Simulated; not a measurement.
**CH5InO: a barrier at many levels of theory**

Aim: the barrier and energy of one elementary step (In1–C4 formed, O2–H3 formed, In1–O2 broken, H3–C4 broken) from LDA up to coupled cluster, on fixed structures, to see where each rung fails.

Computed with an electronic-structure code, Gaussian basis. Level: single points in def2-TZVPP on PBE0-D4/def2-TZVP structures.

Levels: SPW92, PBE-D4, BLYP-D4, r2SCAN-D4, B97M-V, PBE0-D4, B3LYP-D4, r2SCAN0-D4, BHLYP-D4, CAM-B3LYP-D4, wB97X-V, wB97M-V, B2PLYP, PBE-QIDH, RPA on PBE, Hartree-Fock, MP2, CCSD, CCSD(T). The reference is CCSD(T) at the basis limit, from triple and quadruple zeta. Zero-point energies come from PBE0-D4 vibrations.

Cores are frozen in the correlated methods. Filled d shells of the heavier atoms are correlated. Core potentials replace the inner electrons past krypton, and spin-orbit coupling is left out. B3LYP uses VWN-RPA correlation. B2PLYP carries no dispersion term here.

81 further runs of the same task are left out: 1 that didn't finish, 80 set aside as unsound or not needed.

### Step 1. Start, saddle and end, as given

Charge 0, multiplicity 1. The folders r, ts and p hold the start, the saddle and the end; their coordinates stand in the first inputs.

```
  pair  r (Å)  ts (Å)  p (Å)
In1–C4  3.651   2.518  2.264
 O2–H3  2.560   1.177  0.962
In1–O2  2.027   2.298  2.642
 H3–C4  1.091   1.473  2.681
```

### Step 2. SPW92/def2-TZVPP

The input, r/in.yaml:

```yaml
crystal:
  periodic: [false, false, false]
  atoms:
    - {symbol: In, position_ang: [0.542813, 1.784996, -1.603175]}
    - {symbol: O, position_ang: [-0.277282, 0.006635, -2.128055]}
    - {symbol: H, position_ang: [-0.232670, -0.643313, 0.347193]}
    - {symbol: C, position_ang: [0.046930, -0.307569, 1.346647]}
    - {symbol: H, position_ang: [-0.501910, -0.251257, -3.023778]}
    - {symbol: H, position_ang: [1.119703, -0.112748, 1.386761]}
    - {symbol: H, position_ang: [-0.497680, 0.603494, 1.599423]}
    - {symbol: H, position_ang: [-0.199803, -1.080240, 2.074983]}
basis:
  gaussian: {orbitals: def2-TZVPP}
hamiltonian: {xc: lda}
```

The input, ts/in.yaml:

```yaml
crystal:
  periodic: [false, false, false]
  atoms:
    - {symbol: In, position_ang: [0.534088, 1.709148, -0.820157]}
    - {symbol: O, position_ang: [-0.607349, -0.137189, -1.575546]}
    - {symbol: H, position_ang: [-0.296405, -0.253626, -0.446634]}
    - {symbol: C, position_ang: [0.127554, -0.038211, 0.947083]}
    - {symbol: H, position_ang: [-0.261783, -0.824030, -2.151417]}
    - {symbol: H, position_ang: [1.181768, -0.103725, 1.244880]}
    - {symbol: H, position_ang: [-0.364969, 0.666685, 1.627828]}
    - {symbol: H, position_ang: [-0.312805, -1.019052, 1.173963]}
basis:
  gaussian: {orbitals: def2-TZVPP}
hamiltonian: {xc: lda}
```

The input, p/in.yaml:

```yaml
crystal:
  periodic: [false, false, false]
  atoms:
    - {symbol: In, position_ang: [0.173050, 1.836273, -0.463052]}
    - {symbol: O, position_ang: [-0.470551, -0.416129, -1.685538]}
    - {symbol: H, position_ang: [-0.266628, -1.093007, -1.032697]}
    - {symbol: C, position_ang: [0.180272, 0.309274, 1.207960]}
    - {symbol: H, position_ang: [-0.167652, -0.742899, -2.536330]}
    - {symbol: H, position_ang: [0.971459, -0.437161, 1.054607]}
    - {symbol: H, position_ang: [0.358628, 0.765190, 2.187191]}
    - {symbol: H, position_ang: [-0.778480, -0.221540, 1.267862]}
basis:
  gaussian: {orbitals: def2-TZVPP}
hamiltonian: {xc: lda}
```

Each run has its own folder and the same command.

On the command line:

```sh
$ dft run in.yaml --threads 2 --pin off --events-out ev --progress --plain --max-ram 4352MiB
```

The runs that follow: PBE-D4/def2-TZVPP; BLYP-D4/def2-TZVPP; r2SCAN-D4/def2-TZVPP; B97M-V/def2-TZVPP; PBE0-D4/def2-TZVPP; B3LYP-D4/def2-TZVPP; r2SCAN0-D4/def2-TZVPP; BHLYP-D4/def2-TZVPP; CAM-B3LYP-D4/def2-TZVPP; wB97X-V/def2-TZVPP; wB97M-V/def2-TZVPP; B2PLYP/def2-TZVPP; PBE-QIDH/def2-TZVPP; RPA on PBE/def2-TZVPP; CCSD(T)/def2-TZVPP; MP2/def2-QZVPP; SPW92/def2-SVP; PBE-D4/def2-SVP; PBE0-D4/def2-SVP; wB97M-V/def2-SVP; CCSD(T)/def2-SVP; Vibrations of the start structure; Vibrations of the end structure.

Q: Predict the outcome of this session. Wanted: barrier, CCSD(T)/CBS; reverse barrier, CCSD(T)/CBS; step energy, CCSD(T)/CBS; barrier with zero-point energy; step energy with zero-point energy; imaginary mode at the saddle; largest T1 diagnostic.

**Answer**, as computed:

| quantity | value |
| --- | --- |
| barrier, CCSD(T)/CBS | 156.3 kJ/mol |
| reverse barrier, CCSD(T)/CBS | 52.8 kJ/mol |
| step energy, CCSD(T)/CBS | +103.5 kJ/mol |
| barrier with zero-point energy | 147.1 kJ/mol |
| step energy with zero-point energy | +103.7 kJ/mol |
| imaginary mode at the saddle | 1186i cm⁻¹ |
| largest T1 diagnostic | 0.016 |

What this shows: The functionals run from B97M-V, off by +0.4 kJ/mol, to SPW92, off by -59.9 kJ/mol, against CCSD(T)/CBS. By rung, the mean size of the error is: LDA 59.9, GGA 15.8, meta-GGA 9.3, hybrid 10.3, range-separated hybrid 2.5, double hybrid 5.2 kJ/mol. PBE-D4 gives a barrier 26.0 kJ/mol too low, outside chemical accuracy (1 kcal/mol, 4.2 kJ/mol). The barrier rises with the share of exact exchange, from BLYP-D4 through B3LYP-D4 to BHLYP-D4 (-5.7, -0.6, +12.2 kJ/mol). Hartree-Fock, with no correlation, is off by +52.1 kJ/mol. Zero-point motion lowers the barrier by 9.2 kJ/mol.

Time and hardware: 151 of the runs behind this (inputs of 3 to 8 atoms) took 0.15 to 79 s of wall time each (median 1.8 s), on 2 threads of Arm Neoverse V2. Of these: PBE-D4/def2-SVP (3 runs, 8 atoms), 0.75 to 0.8 s each; BHLYP-D4/def2-TZVPP (7 runs, 3 to 8 atoms), 0.2 to 2.3 s each; r2SCAN0-D4/def2-TZVPP (7 runs, 3 to 8 atoms), 0.45 to 3.8 s each; CCSD(T)/def2-SVP (3 runs, 8 atoms), 2.7 to 2.9 s each; wB97M-V/def2-SVP (3 runs, 8 atoms), 3.8 to 3.9 s each; PBE0-D4/def2-TZVP (2 runs, 8 atoms), 45 to 51 s each. This isn't a like-for-like benchmark. The hosts were shared with other jobs. The program was a development build.
